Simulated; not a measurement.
# YGeF5: from a guess to a relaxed structure, part 2 of 4

The task: take a trial cell of YGeF5 to zero force and stress.

DFT PBE, scalar-relativistic, plane waves, PAW. The steps go on from the part before.

### Step 3. A loose first relaxation

Edit input.yaml of step 2 so:

```diff
@@ -26 +26,6 @@
   eigenvalues: true
+relax:
+  adjacent_minimum: "off"
+  f_tol: 0.04
+  max_steps: 70
+  cell: { stress_tol: 0.4 }
```

Run with:

```bash
$ dft run input.yaml --threads 1 --pin off --max-ram 2048MiB --backend cpu --events-out ev --progress --plain --runs-dir out
```

Log:

```text
Warning: RAYON_NUM_THREADS=1 ignored (pool sized by the plan → 1); use --threads N
Engine: dft, x86_64-unknown-linux-gnu
Pseudopotentials: kind: paw
Pseudopotential: Y, paw, valence charge 11, recommended cutoff 420 eV (normal), Y.paw
Pseudopotential: Ge, paw, valence charge 14, recommended cutoff 420 eV (normal), Ge.paw
Pseudopotential: F, paw, valence charge 7, recommended cutoff 420 eV (normal), F.paw
Functional definition: PBE
  parameter kappa = 0.804
  parameter beta = 0.06672455060314922
  exchange = pbe_x(kappa = kappa, mu = beta*pi^2/3)
  correlation = pbe_c(beta = beta)
Crystal: 7 atoms, lattice volume = 103.042 Å³
Basis set: ecut = 420 eV, 1989 PW (Γ), exchange–correlation on 72×72×72 points (8 copies of the dense FFT grid, shifted against one another)
Bands: 37, of which v1, the nominal top of the filled ones, is band 30 counted from 1 (29 counted from 0)
Symmetry: 24 space group operations
Space group: F-43m (ITA 216), of the structure as read, at distance tolerance 4.7e-5 Å
k-points: 8 of 64 (time reversal used)
Non-local potential: Y, projectors of the file, l = 0: 3, l = 1: 2, l = 2: 2, l = 3: 1
Non-local potential: Ge, projectors of the file, l = 0: 2, l = 1: 2, l = 2: 3, l = 3: 1
Non-local potential: F, projectors of the file, l = 0: 2, l = 1: 2, l = 2: 1
PAW form: soft (Blöchl's): semilocal exchange-correlation on the pseudo side does not see the compensation charge
PAW one-centre angular grid: Y, 590 points (default); XC on 64 Gauss nodes
PAW one-centre angular grid: Ge, 590 points (default); XC on 64 Gauss nodes
PAW one-centre angular grid: F, 110 points (default); XC on 64 Gauss nodes
Initial density: superposition of atomic densities (neutral atoms: chi_scale 0, normalization atom), corrected by the library's trained network
Initial wavefunctions: pseudopotential atomic-orbital guess
Functional: x = pbe(κ = 0.804, μ = 0.2195149727645171), c = pbe(β = 0.06672455060314922)
SCF iter   1: F=—  HF=-12161.184282 eV  |F-HF|=—  |Δ(HF+E_count)|=         —  Δρ=1.39e-2  dr2=1.33e-1  ethr=1.77e-3  ⟨swp⟩=5.8  Hψ=1192  notcnv=0
preconditioner: auto → LDOS  [insulator: Δε(μ)=0.178 eV  Ē_g=16.524 eV  σ=0.100 eV  W_gap=0.77  n_scr=26 (ndim 8)  ℏωp=27.4 eV  f_vac=0.162  D(μ)=1.69/eV (n_scr^D=14)  ε∞_Penn≈3.7  β→1.0]
SCF iter   2: F=—  HF=-12161.187891 eV  |F-HF|=—  |Δ(HF+E_count)|=   3.61e-3  Δρ=6.35e-3  dr2=5.07e-2  ethr=2.22e-4  ⟨swp⟩=3.0  Hψ=629  notcnv=0  defer=7
SCF iter   3: F=—  HF=-12161.191885 eV  |F-HF|=—  |Δ(HF+E_count)|=   3.99e-3  Δρ=8.30e-3  dr2=8.29e-2  ethr=8.44e-5  ⟨swp⟩=2.0  Hψ=534  notcnv=0  defer=7
SCF iter   4: F=—  HF=-12161.182854 eV  |F-HF|=—  |Δ(HF+E_count)|=   9.03e-3  Δρ=1.35e-3  dr2=3.47e-3  ethr=8.44e-5  ⟨swp⟩=2.5  Hψ=462  notcnv=0  defer=7
SCF iter   5: F=—  HF=-12161.182566 eV  |F-HF|=—  |Δ(HF+E_count)|=   2.88e-4  Δρ=2.98e-4  dr2=9.04e-5  ethr=5.78e-6  ⟨swp⟩=2.0  Hψ=361  notcnv=0  defer=7
SCF iter   6: F=—  HF=-12161.181672 eV  |F-HF|=—  |Δ(HF+E_count)|=   8.93e-4  Δρ=8.55e-5  dr2=8.85e-6  ethr=1.51e-7  ⟨swp⟩=2.0  Hψ=520  notcnv=0  defer=7
SCF iter   7: F=—  HF=-12161.181672 eV  |F-HF|=—  |Δ(HF+E_count)|=   6.16e-7  Δρ=3.11e-5  dr2=9.00e-7  ethr=1.48e-8  ⟨swp⟩=2.0  Hψ=513  notcnv=0  defer=7
SCF iter   8: F=-12161.181672 eV  HF=-12161.181672 eV  |F-HF|=1.06e-7  |Δ(HF+E_count)|=   3.30e-7  Δρ=1.05e-5  dr2=8.60e-8  ethr=1.67e-10  ⟨swp⟩=6.1  Hψ=1274  notcnv=0
SCF 1 converged in 8 iterations: F = -12161.181672 eV  dr2 = 8.60e-8
relax step   1: F+E_penalty+E_count = -12161.18167204 eV  Δ(F+E_penalty+E_count) = +0.000e0 eV  max|allowed force component| = 8.858e0 eV/Å  Δτ_max = 0.0000 Å  P = +74.761 GPa  Ω = 103.042 Å³  (8 SCF iters, dr2 threshold 1.00e-7 eV, accepted)
Crystal: 7 atoms, lattice volume = 118.888 Å³
Basis set: ecut = 420 eV, 2277 PW (Γ), exchange–correlation on 72×72×72 points (8 copies of the dense FFT grid, shifted against one another)
Initial density: handed on by an earlier stage of this run
Initial wavefunctions: those handed on with the density
SCF iter   1: F=—  HF=-12174.490267 eV  |F-HF|=—  |Δ(HF+E_count)|=         —  Δρ=7.33e-2  dr2=1.37e1  ethr=3.10e-3  ⟨swp⟩=6.5  Hψ=1207  notcnv=0
preconditioner: auto → LDOS  [metal: Δε(μ)=0.085 eV  Ē_g=16.452 eV  σ=0.100 eV  W_gap=0.42  n_scr=26 (ndim 8)  ℏωp=25.5 eV  f_vac=0.167  D(μ)=4.69/eV (n_scr^D=50)  β→1.0]
SCF iter   2: F=—  HF=-12171.756661 eV  |F-HF|=—  |Δ(HF+E_count)|=    2.73e0  Δρ=5.30e-2  dr2=3.96e0  ethr=3.10e-3  ⟨swp⟩=2.8  Hψ=636  notcnv=0  defer=10
SCF iter   3: F=—  HF=-12171.464324 eV  |F-HF|=—  |Δ(HF+E_count)|=   2.92e-1  Δρ=3.16e-2  dr2=1.79e0  ethr=3.10e-3  ⟨swp⟩=2.2  Hψ=618  notcnv=0
SCF iter   4: F=—  HF=-12171.233358 eV  |F-HF|=—  |Δ(HF+E_count)|=   2.31e-1  Δρ=9.48e-3  dr2=2.05e-1  ethr=2.98e-3  ⟨swp⟩=2.0  Hψ=406  notcnv=0
SCF iter   5: F=—  HF=-12171.203191 eV  |F-HF|=—  |Δ(HF+E_count)|=   3.02e-2  Δρ=4.50e-3  dr2=2.79e-2  ethr=3.42e-4  ⟨swp⟩=2.1  Hψ=445  notcnv=0
SCF iter   6: F=—  HF=-12171.206407 eV  |F-HF|=—  |Δ(HF+E_count)|=   3.22e-3  Δρ=3.32e-3  dr2=1.94e-2  ethr=4.65e-5  ⟨swp⟩=2.0  Hψ=528  notcnv=0
SCF iter   7: F=—  HF=-12171.205314 eV  |F-HF|=—  |Δ(HF+E_count)|=   1.09e-3  Δρ=3.08e-3  dr2=1.72e-2  ethr=3.24e-5  ⟨swp⟩=1.0  Hψ=344  notcnv=0
SCF iter   8: F=—  HF=-12171.203798 eV  |F-HF|=—  |Δ(HF+E_count)|=   1.52e-3  Δρ=1.62e-3  dr2=4.51e-3  ethr=2.86e-5  ⟨swp⟩=1.0  Hψ=296  notcnv=0
SCF iter   9: F=—  HF=-12171.203294 eV  |F-HF|=—  |Δ(HF+E_count)|=   5.04e-4  Δρ=1.28e-4  dr2=2.71e-5  ethr=7.52e-6  ⟨swp⟩=1.8  Hψ=304  notcnv=0
SCF iter  10: F=—  HF=-12171.205027 eV  |F-HF|=—  |Δ(HF+E_count)|=   1.73e-3  Δρ=5.53e-5  dr2=3.52e-6  ethr=4.51e-8  ⟨swp⟩=2.0  Hψ=530  notcnv=0
SCF iter  11: F=-12171.205027 eV  HF=-12171.205027 eV  |F-HF|=3.49e-7  |Δ(HF+E_count)|=   1.08e-8  Δρ=1.76e-5  dr2=4.13e-7  ethr=1.17e-9  ⟨swp⟩=5.8  Hψ=1125  notcnv=0
SCF 2 converged in 11 iterations: F = -12171.205027 eV  dr2 = 4.13e-7
relax step   2: F+E_penalty+E_count = -12171.20502694 eV  Δ(F+E_penalty+E_count) = -1.002e1 eV  max|allowed force component| = 3.892e0 eV/Å  Δτ_max = 0.1117 Å  P = +35.674 GPa  Ω = 118.888 Å³  energy of the carried Pulay correction = -5.181e-2 eV  (11 SCF iters, dr2 threshold 7.00e-7 eV, accepted)
Crystal: 7 atoms, lattice volume = 136.565 Å³
Basis set: ecut = 420 eV, 2685 PW (Γ), exchange–correlation on 72×72×72 points (8 copies of the dense FFT grid, shifted against one another)
SCF iter   1: F=—  HF=-12176.604268 eV  |F-HF|=—  |Δ(HF+E_count)|=         —  Δρ=4.02e-2  dr2=5.28e0  ethr=3.10e-3  ⟨swp⟩=6.5  Hψ=1200  notcnv=0
preconditioner: auto → LDOS  [insulator: Δε(μ)=0.106 eV  Ē_g=16.070 eV  σ=0.100 eV  W_gap=0.52  n_scr=26 (ndim 8)  ℏωp=24.2 eV  f_vac=0.227  D(μ)=4.60/eV (n_scr^D=26)  ε∞_Penn≈3.3  β→1.0]
SCF iter   2: F=—  HF=-12176.076529 eV  |F-HF|=—  |Δ(HF+E_count)|=   5.28e-1  Δρ=6.63e-2  dr2=8.53e0  ethr=3.10e-3  ⟨swp⟩=3.0  Hψ=660  notcnv=0
SCF iter   3: F=—  HF=-12175.483000 eV  |F-HF|=—  |Δ(HF+E_count)|=   5.94e-1  Δρ=1.62e-2  dr2=7.65e-1  ethr=3.10e-3  ⟨swp⟩=2.2  Hψ=540  notcnv=0
SCF iter   4: F=—  HF=-12175.413109 eV  |F-HF|=—  |Δ(HF+E_count)|=   6.99e-2  Δρ=1.21e-2  dr2=3.77e-1  ethr=1.27e-3  ⟨swp⟩=2.0  Hψ=404  notcnv=0
SCF iter   5: F=—  HF=-12175.363013 eV  |F-HF|=—  |Δ(HF+E_count)|=   5.01e-2  Δρ=1.97e-3  dr2=1.56e-2  ethr=6.28e-4  ⟨swp⟩=2.6  Hψ=473  notcnv=0
SCF iter   6: F=—  HF=-12175.365965 eV  |F-HF|=—  |Δ(HF+E_count)|=   2.95e-3  Δρ=1.62e-3  dr2=4.93e-3  ethr=2.60e-5  ⟨swp⟩=2.0  Hψ=605  notcnv=0
SCF iter   7: F=—  HF=-12175.366457 eV  |F-HF|=—  |Δ(HF+E_count)|=   4.92e-4  Δρ=4.99e-4  dr2=6.13e-4  ethr=8.21e-6  ⟨swp⟩=2.0  Hψ=537  notcnv=0
SCF iter   8: F=—  HF=-12175.364727 eV  |F-HF|=—  |Δ(HF+E_count)|=   1.73e-3  Δρ=3.26e-4  dr2=2.62e-4  ethr=1.02e-6  ⟨swp⟩=2.0  Hψ=552  notcnv=0
SCF iter   9: F=—  HF=-12175.364785 eV  |F-HF|=—  |Δ(HF+E_count)|=   5.76e-5  Δρ=7.07e-5  dr2=1.20e-5  ethr=4.37e-7  ⟨swp⟩=2.0  Hψ=313  notcnv=0
SCF iter  10: F=—  HF=-12175.364790 eV  |F-HF|=—  |Δ(HF+E_count)|=   4.82e-6  Δρ=2.83e-5  dr2=1.77e-6  ethr=2.00e-8  ⟨swp⟩=2.0  Hψ=460  notcnv=0
SCF iter  11: F=-12175.364790 eV  HF=-12175.364790 eV  |F-HF|=2.95e-7  |Δ(HF+E_count)|=   7.92e-7  Δρ=1.53e-5  dr2=5.56e-7  ethr=1.17e-9  ⟨swp⟩=5.6  Hψ=1251  notcnv=0
SCF 3 converged in 11 iterations: F = -12175.364790 eV  dr2 = 5.56e-7
relax step   3: F+E_penalty+E_count = -12175.36479001 eV  Δ(F+E_penalty+E_count) = -4.160e0 eV  max|allowed force component| = 1.753e0 eV/Å  Δτ_max = 0.0812 Å  P = +12.779 GPa  Ω = 136.565 Å³  energy of the carried Pulay correction = -1.016e-1 eV  (11 SCF iters, dr2 threshold 7.00e-7 eV, accepted)
[... from here on, the SCF cycles and remarks between the steps are left out ...]
relax step   4: F+E_penalty+E_count = -12176.45660803 eV  Δ(F+E_penalty+E_count) = -1.092e0 eV  max|allowed force component| = 1.501e-1 eV/Å  Δτ_max = 0.0956 Å  P = +6.104 GPa  Ω = 145.942 Å³  energy of the carried Pulay correction = -1.252e-1 eV  (15 SCF iters, dr2 threshold 7.00e-7 eV, accepted)
relax step   5: F+E_penalty+E_count = -12176.24059731 eV  Δ(F+E_penalty+E_count) = +2.160e-1 eV  max|allowed force component| = 6.999e-1 eV/Å  Δτ_max = 0.0200 Å  P = -8.515 GPa  Ω = 160.648 Å³  energy of the carried Pulay correction = -1.589e-1 eV  (9 SCF iters, dr2 threshold 7.00e-7 eV, rejected (line search))
relax step   6: F+E_penalty+E_count = -12176.55928955 eV  Δ(F+E_penalty+E_count) = -1.027e-1 eV  max|allowed force component| = 3.313e-3 eV/Å  Δτ_max = 0.0040 Å  P = +0.196 GPa  Ω = 152.081 Å³  energy of the carried Pulay correction = -1.397e-1 eV  (11 SCF iters, accepted)
relax step   7: F+E_penalty+E_count = -12178.12144920 eV  Δ(F+E_penalty+E_count) = -1.562e0 eV  max|allowed force component| = 9.666e-2 eV/Å  Δτ_max = 0.0000 Å  P = +12.257 GPa  Ω = 152.081 Å³  stress off target by 1.23e1 GPa  SCF on the basis re-selected at this cell (its energy is not comparable with the rows above)  (10 SCF iters)
relax step   8: F+E_penalty+E_count = -12178.75128026 eV  Δ(F+E_penalty+E_count) = -6.298e-1 eV  max|allowed force component| = 1.396e-2 eV/Å  Δτ_max = 0.0234 Å  P = +8.437 GPa  Ω = 162.321 Å³  energy of the carried Pulay correction = -3.472e-2 eV  (9 SCF iters, dr2 threshold 7.00e-7 eV, accepted)
relax step   9: F+E_penalty+E_count = -12179.25552961 eV  Δ(F+E_penalty+E_count) = -5.042e-1 eV  max|allowed force component| = 9.307e-2 eV/Å  Δτ_max = 0.0274 Å  P = +3.340 GPa  Ω = 178.122 Å³  energy of the carried Pulay correction = -1.193e-1 eV  (11 SCF iters, dr2 threshold 7.00e-7 eV, accepted)
relax step  10: F+E_penalty+E_count = -12179.34182267 eV  Δ(F+E_penalty+E_count) = -8.629e-2 eV  max|allowed force component| = 6.181e-2 eV/Å  Δτ_max = 0.0297 Å  P = -0.109 GPa  Ω = 191.738 Å³  energy of the carried Pulay correction = -1.858e-1 eV  (11 SCF iters, dr2 threshold 7.00e-7 eV, accepted)
relax step  11: F+E_penalty+E_count = -12179.34158951 eV  Δ(F+E_penalty+E_count) = +2.332e-4 eV  max|allowed force component| = 1.431e-2 eV/Å  Δτ_max = 0.0033 Å  P = -0.038 GPa  Ω = 191.999 Å³  energy of the carried Pulay correction = -1.870e-1 eV  (6 SCF iters, dr2 threshold 2.39e-7 eV, accepted)
relax step  12: F+E_penalty+E_count = -12179.73003161 eV  Δ(F+E_penalty+E_count) = -3.884e-1 eV  max|allowed force component| = 3.828e-2 eV/Å  Δτ_max = 0.0000 Å  P = +2.478 GPa  Ω = 191.999 Å³  stress off target by 2.48e0 GPa  SCF on the basis re-selected at this cell (its energy is not comparable with the rows above)  (9 SCF iters)
relax step  13: F+E_penalty+E_count = -12179.84613207 eV  Δ(F+E_penalty+E_count) = -1.161e-1 eV  max|allowed force component| = 4.170e-2 eV/Å  Δτ_max = 0.0261 Å  P = +1.246 GPa  Ω = 204.333 Å³  energy of the carried Pulay correction = -3.319e-2 eV  (10 SCF iters, dr2 threshold 7.00e-7 eV, accepted)
relax step  14: F+E_penalty+E_count = -12179.85095148 eV  Δ(F+E_penalty+E_count) = -4.819e-3 eV  max|allowed force component| = 1.123e-2 eV/Å  Δτ_max = 0.0348 Å  P = -0.019 GPa  Ω = 220.134 Å³  energy of the carried Pulay correction = -1.010e-1 eV  (12 SCF iters, dr2 threshold 7.00e-7 eV, accepted)
relax step  15: F+E_penalty+E_count = -12179.98046595 eV  Δ(F+E_penalty+E_count) = -1.295e-1 eV  max|allowed force component| = 1.649e-2 eV/Å  Δτ_max = 0.0000 Å  P = +0.545 GPa  Ω = 220.134 Å³  stress off target by 5.45e-1 GPa  SCF on the basis re-selected at this cell (its energy is not comparable with the rows above)  (9 SCF iters)
relax step  16: F+E_penalty+E_count = -12179.98598373 eV  Δ(F+E_penalty+E_count) = -5.518e-3 eV  max|allowed force component| = 6.158e-4 eV/Å  Δτ_max = 0.0162 Å  P = +0.298 GPa  Ω = 227.652 Å³  energy of the carried Pulay correction = -1.526e-2 eV  (11 SCF iters, dr2 threshold 7.00e-7 eV, accepted)
relax step  17: F+E_penalty+E_count = -12179.97188751 eV  Δ(F+E_penalty+E_count) = +1.410e-2 eV  max|allowed force component| = 2.014e-3 eV/Å  Δτ_max = 0.0163 Å  P = +0.048 GPa  Ω = 235.911 Å³  energy of the carried Pulay correction = -3.793e-2 eV  (12 SCF iters, accepted)
iter 1 solved again at ethr=7.34e-7 eV; its pass at ethr=3.10e-3 eV (dr2=4.40e-4 eV) is discarded
SCF iter   1: F=—  HF=-12179.981415 eV  |F-HF|=—  |Δ(HF+E_count)|=         —  Δρ=8.30e-4  dr2=2.76e-4  ethr=7.34e-7  ⟨swp⟩=3.0  Hψ=1787  notcnv=0
preconditioner: auto → LDOS  [metal: Δε(μ)=0.063 eV  Ē_g=5.531 eV  σ=0.100 eV  W_gap=0.34  n_scr=50 (ndim 8)  ℏωp=13.7 eV  f_vac=0.368  D(μ)=11.87/eV (n_scr^D=112)  β→1.0]
SCF iter   2: F=—  HF=-12180.013428 eV  |F-HF|=—  |Δ(HF+E_count)|=   3.20e-2  Δρ=3.87e-4  dr2=2.44e-4  ethr=4.60e-7  ⟨swp⟩=3.5  Hψ=650  notcnv=0
SCF iter   3: F=—  HF=-12180.012780 eV  |F-HF|=—  |Δ(HF+E_count)|=   6.48e-4  Δρ=1.03e-4  dr2=2.87e-5  ethr=4.06e-7  ⟨swp⟩=2.0  Hψ=454  notcnv=0
SCF iter   4: F=—  HF=-12180.013018 eV  |F-HF|=—  |Δ(HF+E_count)|=   2.38e-4  Δρ=5.92e-5  dr2=1.39e-5  ethr=4.79e-8  ⟨swp⟩=2.0  Hψ=535  notcnv=0
SCF iter   5: F=—  HF=-12180.013284 eV  |F-HF|=—  |Δ(HF+E_count)|=   2.66e-4  Δρ=2.80e-5  dr2=2.95e-6  ethr=2.32e-8  ⟨swp⟩=2.0  Hψ=532  notcnv=0
SCF iter   6: F=—  HF=-12180.013184 eV  |F-HF|=—  |Δ(HF+E_count)|=   9.96e-5  Δρ=1.70e-5  dr2=1.05e-6  ethr=4.91e-9  ⟨swp⟩=2.0  Hψ=528  notcnv=0
SCF iter   7: F=—  HF=-12180.013185 eV  |F-HF|=—  |Δ(HF+E_count)|=   2.88e-7  Δρ=5.10e-6  dr2=1.01e-7  ethr=1.76e-9  ⟨swp⟩=2.0  Hψ=522  notcnv=0
SCF iter   8: F=—  HF=-12180.013185 eV  |F-HF|=—  |Δ(HF+E_count)|=   2.08e-7  Δρ=1.18e-6  dr2=7.54e-9  ethr=1.68e-10  ⟨swp⟩=3.0  Hψ=580  notcnv=0
SCF iter   9: F=-12180.013185 eV  HF=-12180.013185 eV  |F-HF|=1.49e-10  |Δ(HF+E_count)|=   7.97e-9  Δρ=6.18e-7  dr2=2.40e-9  ethr=7.47e-12  ⟨swp⟩=4.4  Hψ=935  notcnv=0
SCF 18 converged in 9 iterations: F = -12180.013185 eV  dr2 = 2.40e-9
relax step  18: F+E_penalty+E_count = -12180.01318475 eV  Δ(F+E_penalty+E_count) = -4.130e-2 eV  max|allowed force component| = 2.186e-4 eV/Å  Δτ_max = 0.0000 Å  P = +0.125 GPa  Ω = 235.911 Å³  stress off target by 1.25e-1 GPa  SCF on the basis re-selected at this cell (its energy is not comparable with the rows above)  (9 SCF iters)
basis re-selected at this cell: Δ(F+E_penalty+E_count) = -4.130e-2 eV, ΔP = +0.077 GPa vs the last step (what re-selecting the basis moved, of the pressure what is left beyond the Pulay correction that the steps carried, after the strain that the cell walked since its last selection, with what the two solves' SCF thresholds leave and, on support functions, any second-order correction that the steps lacked; it is no measure of the basis error at this ecutwfc). This SCF's stress stands 1.25e-1 GPa from its target on what of the cell is left free (relax.cell.stress_tol is 4.00e-1 GPa) and its largest allowed force component is 2.19e-4 eV/Å (relax.f_tol is 4.00e-2 eV/Å): within both
SCF converged after 9 iterations
Free energy (F): -12180.013185 eV
Harris-Foulkes:  -12180.013185 eV  (|F-HF|=1.49e-10)
Internal energy: -12179.954692 eV  (E = F + TS)
E sigma→0 (E₀):  -12179.983939 eV
Entropy (-TS):   -0.058492 eV (-8.356 meV/atom)
Fermi energy:    0.413738 eV
--- Per-component energies (eV) ---
  E_band       = -873.850992
  E_kinetic    = 1428.438241
  E_local      = -10053.747143  (includes V_loc(G=0)·N_el)
  E_nonlocal   = 841.598072
  E_hartree    = 4186.981683
  E_xc         = -637.829346
  E_vxc        = -761.558541  (∫ρ·V_xc dr)
  E_paw        = -5850.801880  (= ΣΔE_a)
  E_vpaw       = -702.554409  (= ΣTr[D̂ρ^β])
  E_aug_tail   = 0.010580  (compensation charges beyond the density's cutoff)
  E_ewald      = -2094.604900
  E_smearing   = -0.058492  (= −TS)
  E_closure    = -0.000000  (closes the sum)
  Σ components = -12180.013185   (vs F -12180.013185, Δ=0.00e0)
--- Forces (eV/Å), atoms counted from 1 ---
  atom   1  Y     -0.00000000    -0.00000000    -0.00000000
  atom   2  Ge     0.00000000     0.00000000     0.00000000
  atom   3  F     -0.00021861    -0.00021861    -0.00021861
  atom   4  F      0.00021861     0.00021861    -0.00021861
  atom   5  F      0.00021861    -0.00021861     0.00021861
  atom   6  F     -0.00021861     0.00021861     0.00021861
  atom   7  F      0.00000000    -0.00000000    -0.00000000
  max |Σ_I F_I| component: 3.92e-18 eV/Å
--- Stress (GPa, compression-positive) ---
        0.124603      -0.000000      -0.000000
       -0.000000       0.124603       0.000000
       -0.000000       0.000000       0.124603
  P = ⅓ Tr σ = 0.1246 GPa (1.246 kbar)
--- Band table (eV; the first three rows and the last of 8) ---
  k-point 0: bands = ["-45.8640", "-26.5542", "-26.5542", "-26.5542", "-25.8514", "-25.8514", "-25.6644", "-25.6644", "-25.6644", "-24.9157", "-23.5152", "-23.5152", "-23.5152", "-18.4158", "-9.5922", "-6.7739", "-6.7739", "-6.7739", "-5.1956", "-5.1956", "-5.0220", "-5.0220", "-5.0220", "-4.6049", "-4.6049", "-4.6049", "-0.4284", "0.1318", "0.1318", "0.1318", "0.5459", "0.5459", "0.5459", "0.6904", "0.6904", "2.7039", "4.0536"]
  k-point 1: bands = ["-45.8640", "-26.5544", "-26.5542", "-26.5542", "-25.8514", "-25.8514", "-25.6646", "-25.6644", "-25.6644", "-24.9139", "-23.5175", "-23.5152", "-23.5152", "-18.4139", "-9.6004", "-6.7643", "-6.7643", "-6.7508", "-5.1891", "-5.1891", "-5.0534", "-5.0282", "-5.0282", "-4.6221", "-4.6221", "-4.6047", "-0.3053", "0.1303", "0.1303", "0.2030", "0.5309", "0.5588", "0.5588", "0.6917", "0.6917", "2.3810", "3.8183"]
  k-point 2: bands = ["-45.8640", "-26.5546", "-26.5541", "-26.5541", "-25.8514", "-25.8514", "-25.6647", "-25.6644", "-25.6644", "-24.9120", "-23.5199", "-23.5152", "-23.5152", "-18.4120", "-9.6087", "-6.7545", "-6.7545", "-6.7273", "-5.1815", "-5.1815", "-5.0848", "-5.0354", "-5.0354", "-4.6391", "-4.6391", "-4.6044", "-0.2111", "0.1288", "0.1288", "0.3570", "0.5350", "0.5719", "0.5719", "0.6930", "0.6930", "1.9521", "3.7199"]
  k-point 7: bands = ["-45.8640", "-26.5547", "-26.5541", "-26.5541", "-25.8514", "-25.8514", "-25.6648", "-25.6644", "-25.6644", "-24.9107", "-23.5214", "-23.5153", "-23.5152", "-18.4107", "-9.6143", "-6.7479", "-6.7372", "-6.7220", "-5.1965", "-5.1670", "-5.0981", "-5.0492", "-5.0263", "-4.6431", "-4.6325", "-4.6323", "-0.0657", "0.1046", "0.1511", "0.3861", "0.4993", "0.5423", "0.5816", "0.6345", "0.6933", "2.0520", "3.2632"]
--- Relaxed structure (14 steps of the walk, 13 accepted, 4 SCFs on fresh bases) ---
  F+E_penalty+E_count = -12180.01318475 eV   max|allowed force component| = 2.186e-4 eV/Å   (the final SCF, on the basis selected at the relaxed cell)
  cell:  # Å, volume = 235.9109 Å³
    - [-6.551461832201349e-33, 4.904250788631099, 4.904250788631099]
    - [4.904250788631099, 1.8940083501292064e-32, 4.904250788631099]
    - [4.904250788631099, 4.904250788631099, 2.3857122644336293e-32]
  atoms:
    - { symbol: Y, position: [0.5, 0.5, 0.5] }
    - { symbol: Ge, position: [0.25, 0.25, 0.25] }
    - { symbol: F, position: [0.1481118796810836, 0.14811187968108372, 0.14811187968108372] }
    - { symbol: F, position: [0.14811187968108366, 0.14811187968108366, 0.5556643609567492] }
    - { symbol: F, position: [0.14811187968108366, 0.5556643609567492, 0.1481118796810837] }
    - { symbol: F, position: [0.5556643609567492, 0.14811187968108366, 0.1481118796810837] }
    - { symbol: F, position: [-8.731469708544228e-18, -1.0771078767057997e-17, -1.412602754493983e-17] }
```

It took 67 s on 1 thread of Intel Xeon Platinum 8488C (Sapphire Rapids), shared host; peak memory 0.49 GiB.

The steps of the relaxation:

| step | E - E(step 1) (eV/cell) | largest force component (eV/Å) | pressure (GPa) | volume (Å³) |
| --- | --- | --- | --- | --- |
| 1 | 0.0000 | 8.8582 | 74.76 | 103.04 |
| 2 | -10.0234 | 3.8915 | 35.67 | 118.89 |
| 3 | -14.1831 | 1.7525 | 12.78 | 136.57 |
| 4 | -15.2749 | 0.1501 | 6.10 | 145.94 |
| 5 | -15.0589 | 0.6999 | -8.51 | 160.65 |
| 6 | -15.3776 | 0.0033 | 0.20 | 152.08 |
| 7 | -16.9398 | 0.0967 | 12.26 | 152.08 |
| 8 | -17.5696 | 0.0140 | 8.44 | 162.32 |
| 9 | -18.0739 | 0.0931 | 3.34 | 178.12 |
| 10 | -18.1602 | 0.0618 | -0.11 | 191.74 |
| 11 | -18.1599 | 0.0143 | -0.04 | 192.00 |
| 12 | -18.5484 | 0.0383 | 2.48 | 192.00 |
| 13 | -18.6645 | 0.0417 | 1.25 | 204.33 |
| 14 | -18.6693 | 0.0112 | -0.02 | 220.13 |
| 15 | -18.7988 | 0.0165 | 0.54 | 220.13 |
| 16 | -18.8043 | 0.0006 | 0.30 | 227.65 |
| 17 | -18.7902 | 0.0020 | 0.05 | 235.91 |
| 18 | -18.8315 | 0.0002 | 0.12 | 235.91 |

Step 1 is the start. Steps 7, 12, 15, 18 each repeat the geometry before them on a plane-wave basis chosen anew, so the energy can jump there without any move. Step 5 was tried and not accepted. The walk judges its steps with a correction for the finite basis (Pulay term) that this column leaves out, so accepted steps can climb here and lower ones be refused.

Lengths and angles in the start's conventional setting:

|  | before | after | change |
| --- | --- | --- | --- |
| a (Å) | 7.442 | 9.809 | +31.8 % |
| b (Å) | 7.442 | 9.809 | +31.8 % |
| c (Å) | 7.442 | 9.809 | +31.8 % |
| volume (Å³/atom) | 14.72 | 33.70 | +128.9 % |
| shortest distance (Å) | 1.439 | 1.731 | +20.3 % |
| space group (0.01 Å) | F-43m | F-43m | same |


Forces and stress were held to the start's 24 operations: a distortion of lower symmetry was not tested.

(Part 2 of 4 ends here.)
